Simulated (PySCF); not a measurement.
**CH₉BNP: core binding energies at several levels of theory**

Aim: compute the core binding energies of CH₉BNP (`C[NH2+][BH2-]P`) at several levels, and see how far they spread and what each costs.

Programs: PySCF 2.14.0, with density-fitted response routines of our own. Each step states its level of theory. These are calculated values for one molecule in the gas phase, unless marked as measured. Atoms are numbered from 0 throughout.

### Step 1. The starting structure

13 atoms, charge 0, multiplicity 1; geometry from: GFN2-xTB. The atoms were then displaced at random by about 0.01 Å, so the start is not that level's minimum.

Bonds of the start (Å): C0–N1 1.44, N1–B2 1.62, B2–P3 2.02, C0–H4 1.08, C0–H5 1.09, C0–H6 1.11, N1–H7 1.01, N1–H8 1.02, B2–H9 1.21, B2–H10 1.19, P3–H11 1.37, P3–H12 1.33.

### Step 2. Optimising the geometry at PBE0-D3(BJ)/def2-SVP

The job: settings as JSON, then the geometry in Å.

```
{"job": {"xc": "PBE0", "basis": "def2-SVP", "d3": "d3bj", "grid": 1, "shake": 0.01, "kind": "geom"}, "charge": 0, "multiplicity": 1}
C     -1.733050     0.562930     0.436160
N     -0.526850     0.369100    -0.323720
B      0.561060    -0.579500     0.411040
P      2.080050    -0.683820    -0.910980
H     -2.217210    -0.382430     0.624720
H     -1.512480     1.058160     1.382330
H     -2.449270     1.218850    -0.109740
H     -0.702180    -0.068070    -1.219800
H     -0.062810     1.265650    -0.497520
H      0.894390    -0.042670     1.439840
H      0.069300    -1.647590     0.572390
H      2.770210     0.430870    -0.498960
H      2.834670    -1.518350    -0.194680
```

Started as:

```
OMP_NUM_THREADS=1 python probes_run.py task.json out
```

The driver reads the jobs from task.json and runs them one after another.

Output:

```text
step   0  E = -463.99965757  max force = 0.043597
step   1  E = -464.00737972  max force = 0.009295
step   2  E = -464.00802016  max force = 0.002904
step   3  E = -464.00811458  max force = 0.000886
step   4  E = -464.00815149  max force = 0.001123
step   5  E = -464.00821671  max force = 0.001234
step   6  E = -464.00824091  max force = 0.000852
step   7  E = -464.00826583  max force = 0.000741
step   8  E = -464.00827326  max force = 0.000507
step   9  E = -464.00827256  max force = 0.000226
optimisation converged
```

Wall time 37 s (1 thread of Arm Neoverse V1, shared host); peak memory 0.43 GiB.

The steps of the relaxation:

```
step  energy from step 0 (eV)  largest force component (eV/Å)
   0                   0.0000                          2.2418
   1                  -0.2101                          0.4780
   2                  -0.2276                          0.1493
   3                  -0.2301                          0.0456
   4                  -0.2311                          0.0577
   5                  -0.2329                          0.0635
   6                  -0.2336                          0.0438
   7                  -0.2342                          0.0381
   8                  -0.2344                          0.0261
   9                  -0.2344                          0.0116
```

Close pairs (by a distance rule), those that changed most:

```
  bond  before (Å)  after (Å)  change (Å)
P3–H12       1.334      1.424      +0.090
P3–H11       1.374      1.429      +0.055
B2–H10       1.187      1.224      +0.037
 B2–P3       2.016      1.981      -0.035
 C0–N1       1.439      1.467      +0.028
 C0–H4       1.079      1.097      +0.018
 B2–H9       1.207      1.222      +0.014
 C0–H6       1.114      1.100      -0.014
```

The next job starts from the end point, and lists it.

```
                         at the end point                 value
  point group (found at 0.08 Å tolerance)                    C1
rotational constants (GHz, main isotopes)  19.842, 2.178, 2.079
                        dipole moment (D)                  5.53
```

### Step 3. Core holes by ΔSCF: SCAN, X2C

The job: settings as JSON, then the geometry in Å.

```
{"job": {"kind": "xps"}, "charge": 0, "multiplicity": 1}
C     -1.437768     0.559923     0.562040
N     -0.151956     0.487812    -0.139492
B      1.015963    -0.321140     0.654049
P      2.510423    -0.470997    -0.638304
H     -1.792849    -0.461620     0.745618
H     -1.280279     1.045682     1.533120
H     -2.187131     1.118403    -0.018017
H     -0.261080     0.043834    -1.055603
H      0.191444     1.429998    -0.338645
H      1.231721     0.316445     1.673716
H      0.551261    -1.432990     0.866393
H      3.428625     0.494405    -0.121743
H      3.174769    -1.581995    -0.044902
```

With the program's defaults for keys left out, this is: delta-SCF UKS SCAN, pcX-2 on the ionised atom, pcseg-1 elsewhere, spin-free X2C.

Output:

```text
ground state, core basis on atom 0 (C), 136 functions
  cycle   1  E = -465.14212692  |g| = 3.84e-01
  cycle   2  E = -465.13806334  |g| = 4.14e-01
  cycle   3  E = -465.19371036  |g| = 5.77e-02
  cycle   4  E = -465.19474283  |g| = 2.48e-02
  cycle   5  E = -465.19492305  |g| = 8.01e-03
  cycle   6  E = -465.19493429  |g| = 1.89e-03
  cycle   7  E = -465.19493700  |g| = 5.19e-04
  cycle   8  E = -465.19493776  |g| = 1.81e-04
  E(ground) = -465.22223117 Eh
hole in C 1s of atom 0
  cycle   1  E = -453.88690260  |g| = 1.50e+00
  cycle   2  E = -450.91536502  |g| = 2.56e+00
  cycle   3  E = -454.16550047  |g| = 6.88e-01
  cycle   4  E = -454.38951166  |g| = 3.41e-01
  cycle   5  E = -454.43205194  |g| = 1.31e-01
  cycle   6  E = -454.43863051  |g| = 3.41e-02
  cycle   7  E = -454.43935018  |g| = 8.55e-03
  cycle   8  E = -454.43940535  |g| = 3.02e-03
  cycle   9  E = -454.43941292  |g| = 1.68e-03
  cycle  10  E = -454.43941519  |g| = 9.31e-04
  cycle  11  E = -454.43941609  |g| = 2.82e-04
  E(ion) = -454.46560485 Eh   <S^2> = 0.7705   hole on atom = 1.000   binding energy = 292.703 eV
ground state, core basis on atom 1 (N), 136 functions
  cycle   1  E = -465.20681514  |g| = 7.38e-02
  cycle   2  E = -465.20677748  |g| = 2.17e-02
  cycle   3  E = -465.20676863  |g| = 2.29e-02
  cycle   4  E = -465.20689120  |g| = 1.85e-03
  cycle   5  E = -465.20689158  |g| = 2.52e-04
  E(ground) = -465.23257398 Eh
hole in N 1s of atom 1
  cycle   1  E = -449.53032513  |g| = 1.86e+00
  cycle   2  E = -447.16239695  |g| = 2.63e+00
  cycle   3  E = -450.02759504  |g| = 5.64e-01
  cycle   4  E = -450.16220093  |g| = 2.78e-01
  cycle   5  E = -450.21776000  |g| = 9.83e-02
  cycle   6  E = -450.22463412  |g| = 2.22e-02
  cycle   7  E = -450.22493279  |g| = 8.39e-03
  cycle   8  E = -450.22497897  |g| = 2.09e-03
  cycle   9  E = -450.22498243  |g| = 9.51e-04
  cycle  10  E = -450.22498287  |g| = 2.81e-04
  E(ion) = -450.24986851 Eh   <S^2> = 0.7658   hole on atom = 1.000   binding energy = 407.700 eV
ground state, core basis on atom 2 (B), 136 functions
  cycle   1  E = -465.18597029  |g| = 4.95e-02
  cycle   2  E = -465.18584321  |g| = 3.11e-02
  cycle   3  E = -465.18603843  |g| = 1.74e-02
  cycle   4  E = -465.18613363  |g| = 1.41e-03
  cycle   5  E = -465.18613621  |g| = 4.75e-04
  E(ground) = -465.21598028 Eh
hole in B 1s of atom 2
  cycle   1  E = -457.62441550  |g| = 1.18e+00
  cycle   2  E = -456.70336982  |g| = 1.67e+00
  cycle   3  E = -457.99645737  |g| = 2.98e-01
  cycle   4  E = -458.04322462  |g| = 1.18e-01
  cycle   5  E = -458.05216160  |g| = 3.41e-02
  cycle   6  E = -458.05265269  |g| = 1.52e-02
  cycle   7  E = -458.05275696  |g| = 5.65e-03
  cycle   8  E = -458.05278185  |g| = 2.05e-03
  cycle   9  E = -458.05278454  |g| = 1.11e-03
  cycle  10  E = -458.05278732  |g| = 2.81e-04
  E(ion) = -458.08370888 Eh   <S^2> = 0.7754   hole on atom = 1.000   binding energy = 194.079 eV
ground state, core basis on atom 3 (P), 147 functions
  cycle   1  E = -465.30777630  |g| = 3.40e-01
  cycle   2  E = -465.30780123  |g| = 2.60e-02
  cycle   3  E = -465.30772349  |g| = 3.03e-02
  cycle   4  E = -465.30801491  |g| = 3.20e-03
  cycle   5  E = -465.30801775  |g| = 6.99e-04
  cycle   6  E = -465.30801699  |g| = 1.49e-04
  E(ground) = -465.30498175 Eh
hole in P 1s of atom 3
  cycle   1  E = -385.20099288  |g| = 4.72e+00
  cycle   2  E = -385.54345254  |g| = 2.09e+00
  cycle   3  E = -386.07311985  |g| = 7.11e-01
  cycle   4  E = -386.31329731  |g| = 2.47e-01
  cycle   5  E = -386.34739429  |g| = 5.42e-02
  cycle   6  E = -386.34848732  |g| = 2.44e-02
  cycle   7  E = -386.34872755  |g| = 9.65e-03
  cycle   8  E = -386.34876973  |g| = 2.51e-03
  cycle   9  E = -386.34877175  |g| = 7.25e-04
  cycle  10  E = -386.34877250  |g| = 1.83e-04
  E(ion) = -386.34715072 Eh   <S^2> = 0.7519   hole on atom = 1.000   binding energy = 2148.552 eV
hole in P 2p of atom 3
  cycle   1  E = -459.93782950  |g| = 1.38e+00
  cycle   2  E = -459.91117245  |g| = 1.12e+00
  cycle   3  E = -460.29951589  |g| = 2.10e-01
  cycle   4  E = -460.32313260  |g| = 8.11e-02
  cycle   5  E = -460.32640750  |g| = 2.84e-02
  cycle   6  E = -460.32672375  |g| = 1.22e-02
  cycle   7  E = -460.32679332  |g| = 4.59e-03
  cycle   8  E = -460.32680298  |g| = 1.05e-03
  cycle   9  E = -460.32680426  |g| = 6.97e-04
  cycle  10  E = -460.32680503  |g| = 1.92e-04
  E(ion) = -460.33510417 Eh   <S^2> = 0.7537   hole on atom = 1.002   binding energy = 135.237 eV
  2p3/2 = 135.016 eV   2p1/2 = 135.909 eV
```

Run time: 29 s. Hardware: 1 thread of Arm Neoverse V1, shared host; peak memory 0.51 GiB.

The holes in one table. −ε is the ground-state orbital energy:

```
     hole  stands for                       environment  ΔSCF (eV; 2p as the shell's mean)  −ε (eV)   ⟨S²⟩
C1s on C0          C0         methyl carbon bonded to N                             292.70    275.4  0.771
N1s on N1          N1  donor nitrogen of a Lewis adduct                             407.70    388.4  0.766
B1s on B2          B2         boron bonded to N, P, 2 H                             194.08    178.8  0.775
P1s on P3          P3       phosphorus bonded to B, 2 H                            2148.55   2091.3  0.752
P2p on P3          P3       phosphorus bonded to B, 2 H                             135.31    124.3  0.754
```

With the spin-orbit splitting: P3 2p3/2 135.02, 2p1/2 135.91 eV. The table gives each 2p level as the mean over the whole 2p shell (two parts 2p3/2, one part 2p1/2), which differs a little from the single hole in the log.

### Step 4. Core-electron binding energies: B3LYP, X2C

Settings changed since step 3:

```diff
@@ -1,2 +1,2 @@
-{"job": {"kind": "xps"}, "charge": 0, "multiplicity": 1}
+{"job": {"kind": "xps", "xc": "B3LYP"}, "charge": 0, "multiplicity": 1}
 C     -1.437768     0.559923     0.562040
```

Method: delta-SCF UKS B3LYP, pcX-2 on the ionised atom, pcseg-1 elsewhere, spin-free X2C.

Output:

```text
ground state, core basis on atom 0 (C), 136 functions
  cycle   1  E = -465.23956063  |g| = 3.39e-01
  cycle   2  E = -465.24730332  |g| = 3.17e-01
  cycle   3  E = -465.28029570  |g| = 4.00e-02
  cycle   4  E = -465.28080224  |g| = 1.13e-02
  cycle   5  E = -465.28084782  |g| = 3.70e-03
  cycle   6  E = -465.28085088  |g| = 1.29e-03
  cycle   7  E = -465.28085093  |g| = 2.36e-04
  E(ground) = -465.28035289 Eh
hole in C 1s of atom 0
  cycle   1  E = -453.97503726  |g| = 1.51e+00
  cycle   2  E = -451.53834134  |g| = 2.38e+00
  cycle   3  E = -454.25744380  |g| = 6.91e-01
  cycle   4  E = -454.48515288  |g| = 2.92e-01
  cycle   5  E = -454.51605946  |g| = 1.00e-01
  cycle   6  E = -454.51999468  |g| = 2.46e-02
  cycle   7  E = -454.52038594  |g| = 4.19e-03
  cycle   8  E = -454.52040131  |g| = 1.19e-03
  cycle   9  E = -454.52040160  |g| = 7.43e-04
  cycle  10  E = -454.52040270  |g| = 2.52e-04
  E(ion) = -454.51987734 Eh   <S^2> = 0.7606   hole on atom = 1.000   binding energy = 292.807 eV
ground state, core basis on atom 1 (N), 136 functions
  cycle   1  E = -465.29062668  |g| = 5.36e-02
  cycle   2  E = -465.29055491  |g| = 2.62e-02
  cycle   3  E = -465.29058622  |g| = 2.29e-02
  cycle   4  E = -465.29068894  |g| = 3.27e-04
  cycle   5  E = -465.29068942  |g| = 1.19e-04
  E(ground) = -465.29034798 Eh
hole in N 1s of atom 1
  cycle   1  E = -449.62387855  |g| = 1.87e+00
  cycle   2  E = -447.90908169  |g| = 2.44e+00
  cycle   3  E = -450.16643327  |g| = 4.93e-01
  cycle   4  E = -450.28736772  |g| = 1.78e-01
  cycle   5  E = -450.30894410  |g| = 5.94e-02
  cycle   6  E = -450.31122275  |g| = 1.08e-02
  cycle   7  E = -450.31129823  |g| = 4.25e-03
  cycle   8  E = -450.31130974  |g| = 9.56e-04
  cycle   9  E = -450.31131182  |g| = 3.71e-04
  E(ion) = -450.31088553 Eh   <S^2> = 0.7595   hole on atom = 1.000   binding energy = 407.612 eV
ground state, core basis on atom 2 (B), 136 functions
  cycle   1  E = -465.27434151  |g| = 3.77e-02
  cycle   2  E = -465.27427318  |g| = 2.86e-02
  cycle   3  E = -465.27441452  |g| = 1.21e-02
  cycle   4  E = -465.27444254  |g| = 1.83e-03
  cycle   5  E = -465.27444442  |g| = 2.62e-04
  E(ground) = -465.27428828 Eh
hole in B 1s of atom 2
  cycle   1  E = -457.69732743  |g| = 1.18e+00
  cycle   2  E = -457.09658498  |g| = 1.50e+00
  cycle   3  E = -458.09742881  |g| = 2.48e-01
  cycle   4  E = -458.13082329  |g| = 6.98e-02
  cycle   5  E = -458.13368268  |g| = 1.95e-02
  cycle   6  E = -458.13386621  |g| = 7.01e-03
  cycle   7  E = -458.13389083  |g| = 1.75e-03
  cycle   8  E = -458.13389304  |g| = 7.88e-04
  cycle   9  E = -458.13389397  |g| = 2.49e-04
  E(ion) = -458.13373154 Eh   <S^2> = 0.7608   hole on atom = 1.000   binding energy = 194.304 eV
ground state, core basis on atom 3 (P), 147 functions
  cycle   1  E = -465.37470002  |g| = 1.93e-01
  cycle   2  E = -465.37481477  |g| = 3.49e-02
  cycle   3  E = -465.37485815  |g| = 1.85e-02
  cycle   4  E = -465.37491048  |g| = 3.76e-03
  cycle   5  E = -465.37491459  |g| = 4.64e-04
  E(ground) = -465.37447248 Eh
hole in P 1s of atom 3
  cycle   1  E = -385.33865219  |g| = 4.76e+00
  cycle   2  E = -385.76109624  |g| = 2.04e+00
  cycle   3  E = -386.30376261  |g| = 5.98e-01
  cycle   4  E = -386.45886206  |g| = 1.93e-01
  cycle   5  E = -386.48006042  |g| = 3.30e-02
  cycle   6  E = -386.48048767  |g| = 1.30e-02
  cycle   7  E = -386.48055938  |g| = 3.71e-03
  cycle   8  E = -386.48056518  |g| = 5.21e-04
  cycle   9  E = -386.48056524  |g| = 2.39e-04
  E(ion) = -386.48014856 Eh   <S^2> = 0.7517   hole on atom = 1.000   binding energy = 2146.824 eV
hole in P 2p of atom 3
  cycle   1  E = -460.02995024  |g| = 1.37e+00
  cycle   2  E = -460.06818311  |g| = 1.06e+00
  cycle   3  E = -460.39885596  |g| = 1.38e-01
  cycle   4  E = -460.40902501  |g| = 5.81e-02
  cycle   5  E = -460.41074254  |g| = 1.65e-02
  cycle   6  E = -460.41086549  |g| = 3.80e-03
  cycle   7  E = -460.41087171  |g| = 7.45e-04
  cycle   8  E = -460.41087217  |g| = 3.41e-04
  E(ion) = -460.41043419 Eh   <S^2> = 0.7523   hole on atom = 1.002   binding energy = 135.078 eV
  2p3/2 = 134.854 eV   2p1/2 = 135.741 eV
```

Run time: 30 s. Hardware: 1 thread of Arm Neoverse V1, shared host; peak memory 0.54 GiB.

Binding energies by hole, beside the orbital energy of the ground state; the difference holds orbital relaxation and, for a density functional, its self-interaction error:

```
     hole  stands for                       environment  ΔSCF (eV; 2p as the shell's mean)  −ε (eV)   ⟨S²⟩
C1s on C0          C0         methyl carbon bonded to N                             292.81    278.7  0.761
N1s on N1          N1  donor nitrogen of a Lewis adduct                             407.61    392.2  0.759
B1s on B2          B2         boron bonded to N, P, 2 H                             194.30    182.5  0.761
P1s on P3          P3       phosphorus bonded to B, 2 H                            2146.82   2100.8  0.752
P2p on P3          P3       phosphorus bonded to B, 2 H                             135.15    126.6  0.752
```

With the spin-orbit splitting: P3 2p3/2 134.85, 2p1/2 135.74 eV. The table gives each 2p level as the mean over the whole 2p shell (two parts 2p3/2, one part 2p1/2), which differs a little from the single hole in the log.

### Step 5. Core holes by ΔSCF: PBE0, X2C

Settings changed since step 4:

```diff
@@ -1,2 +1,2 @@
-{"job": {"kind": "xps", "xc": "B3LYP"}, "charge": 0, "multiplicity": 1}
+{"job": {"kind": "xps", "xc": "PBE0"}, "charge": 0, "multiplicity": 1}
 C     -1.437768     0.559923     0.562040
```

Method: delta-SCF UKS PBE0, pcX-2 on the ionised atom, pcseg-1 elsewhere, spin-free X2C.

Output:

```text
ground state, core basis on atom 0 (C), 136 functions
  cycle   1  E = -464.92658682  |g| = 3.21e-01
  cycle   2  E = -464.93836924  |g| = 2.79e-01
  cycle   3  E = -464.96303047  |g| = 3.80e-02
  cycle   4  E = -464.96341754  |g| = 1.08e-02
  cycle   5  E = -464.96344730  |g| = 3.48e-03
  cycle   6  E = -464.96345060  |g| = 1.04e-03
  cycle   7  E = -464.96345030  |g| = 1.93e-04
  E(ground) = -464.96299063 Eh
hole in C 1s of atom 0
  cycle   1  E = -453.68021745  |g| = 1.51e+00
  cycle   2  E = -451.48109069  |g| = 2.24e+00
  cycle   3  E = -453.96110004  |g| = 6.92e-01
  cycle   4  E = -454.19471936  |g| = 2.62e-01
  cycle   5  E = -454.22060025  |g| = 9.28e-02
  cycle   6  E = -454.22400802  |g| = 2.10e-02
  cycle   7  E = -454.22428971  |g| = 4.20e-03
  cycle   8  E = -454.22430508  |g| = 1.22e-03
  cycle   9  E = -454.22430590  |g| = 7.45e-04
  cycle  10  E = -454.22430643  |g| = 2.63e-04
  E(ion) = -454.22382732 Eh   <S^2> = 0.7637   hole on atom = 1.000   binding energy = 292.228 eV
ground state, core basis on atom 1 (N), 136 functions
  cycle   1  E = -464.97406455  |g| = 7.32e-02
  cycle   2  E = -464.97401959  |g| = 2.33e-02
  cycle   3  E = -464.97400489  |g| = 2.49e-02
  cycle   4  E = -464.97412664  |g| = 6.81e-04
  cycle   5  E = -464.97412696  |g| = 8.00e-05
  E(ground) = -464.97382128 Eh
hole in N 1s of atom 1
  cycle   1  E = -449.32173161  |g| = 1.87e+00
  cycle   2  E = -448.04759641  |g| = 2.27e+00
  cycle   3  E = -449.89945073  |g| = 4.40e-01
  cycle   4  E = -449.99474589  |g| = 1.44e-01
  cycle   5  E = -450.00860625  |g| = 4.63e-02
  cycle   6  E = -450.00995042  |g| = 8.39e-03
  cycle   7  E = -450.01000052  |g| = 3.08e-03
  cycle   8  E = -450.01000865  |g| = 9.73e-04
  cycle   9  E = -450.01000992  |g| = 3.61e-04
  E(ion) = -450.00963143 Eh   <S^2> = 0.7615   hole on atom = 1.000   binding energy = 407.196 eV
ground state, core basis on atom 2 (B), 136 functions
  cycle   1  E = -464.95680452  |g| = 5.03e-02
  cycle   2  E = -464.95673521  |g| = 3.11e-02
  cycle   3  E = -464.95687885  |g| = 1.66e-02
  cycle   4  E = -464.95693492  |g| = 1.69e-03
  cycle   5  E = -464.95693702  |g| = 1.86e-04
  E(ground) = -464.95680350 Eh
hole in B 1s of atom 2
  cycle   1  E = -457.40502946  |g| = 1.18e+00
  cycle   2  E = -456.96188151  |g| = 1.37e+00
  cycle   3  E = -457.80572784  |g| = 2.41e-01
  cycle   4  E = -457.83759080  |g| = 5.99e-02
  cycle   5  E = -457.83958038  |g| = 1.90e-02
  cycle   6  E = -457.83974768  |g| = 6.39e-03
  cycle   7  E = -457.83977061  |g| = 1.73e-03
  cycle   8  E = -457.83977454  |g| = 8.64e-04
  cycle   9  E = -457.83977530  |g| = 2.78e-04
  E(ion) = -457.83963778 Eh   <S^2> = 0.7664   hole on atom = 1.000   binding energy = 193.668 eV
ground state, core basis on atom 3 (P), 147 functions
  cycle   1  E = -465.05732500  |g| = 2.42e-01
  cycle   2  E = -465.05740752  |g| = 2.46e-02
  cycle   3  E = -465.05742610  |g| = 1.38e-02
  cycle   4  E = -465.05745073  |g| = 2.64e-03
  cycle   5  E = -465.05745264  |g| = 4.75e-04
  E(ground) = -465.05707560 Eh
hole in P 1s of atom 3
  cycle   1  E = -385.04784041  |g| = 4.76e+00
  cycle   2  E = -385.57755612  |g| = 1.92e+00
  cycle   3  E = -386.06074495  |g| = 5.16e-01
  cycle   4  E = -386.17498025  |g| = 1.60e-01
  cycle   5  E = -386.18940257  |g| = 2.65e-02
  cycle   6  E = -386.18968534  |g| = 9.44e-03
  cycle   7  E = -386.18972325  |g| = 2.74e-03
  cycle   8  E = -386.18972696  |g| = 4.17e-04
  E(ion) = -386.18937918 Eh   <S^2> = 0.7518   hole on atom = 1.000   binding energy = 2146.099 eV
hole in P 2p of atom 3
  cycle   1  E = -459.72195992  |g| = 1.36e+00
  cycle   2  E = -459.81523601  |g| = 9.78e-01
  cycle   3  E = -460.09329878  |g| = 1.21e-01
  cycle   4  E = -460.10109928  |g| = 5.02e-02
  cycle   5  E = -460.10237616  |g| = 1.35e-02
  cycle   6  E = -460.10245750  |g| = 3.19e-03
  cycle   7  E = -460.10246265  |g| = 7.34e-04
  cycle   8  E = -460.10246230  |g| = 3.09e-04
  E(ion) = -460.10209182 Eh   <S^2> = 0.7527   hole on atom = 1.002   binding energy = 134.832 eV
  2p3/2 = 134.605 eV   2p1/2 = 135.488 eV
```

Run time: 29 s. Hardware: 1 thread of Arm Neoverse V1, shared host; peak memory 0.62 GiB.

The holes in one table. −ε is the ground-state orbital energy:

```
     hole  stands for                       environment  ΔSCF (eV; 2p as the shell's mean)  −ε (eV)   ⟨S²⟩
C1s on C0          C0         methyl carbon bonded to N                             292.23    280.1  0.764
N1s on N1          N1  donor nitrogen of a Lewis adduct                             407.20    394.0  0.762
B1s on B2          B2         boron bonded to N, P, 2 H                             193.67    183.4  0.766
P1s on P3          P3       phosphorus bonded to B, 2 H                            2146.10   2105.0  0.752
P2p on P3          P3       phosphorus bonded to B, 2 H                             134.90    127.5  0.753
```

With the spin-orbit splitting: P3 2p3/2 134.61, 2p1/2 135.49 eV. The table gives each 2p level as the mean over the whole 2p shell (two parts 2p3/2, one part 2p1/2), which differs a little from the single hole in the log.

[end of part 1 of 3]
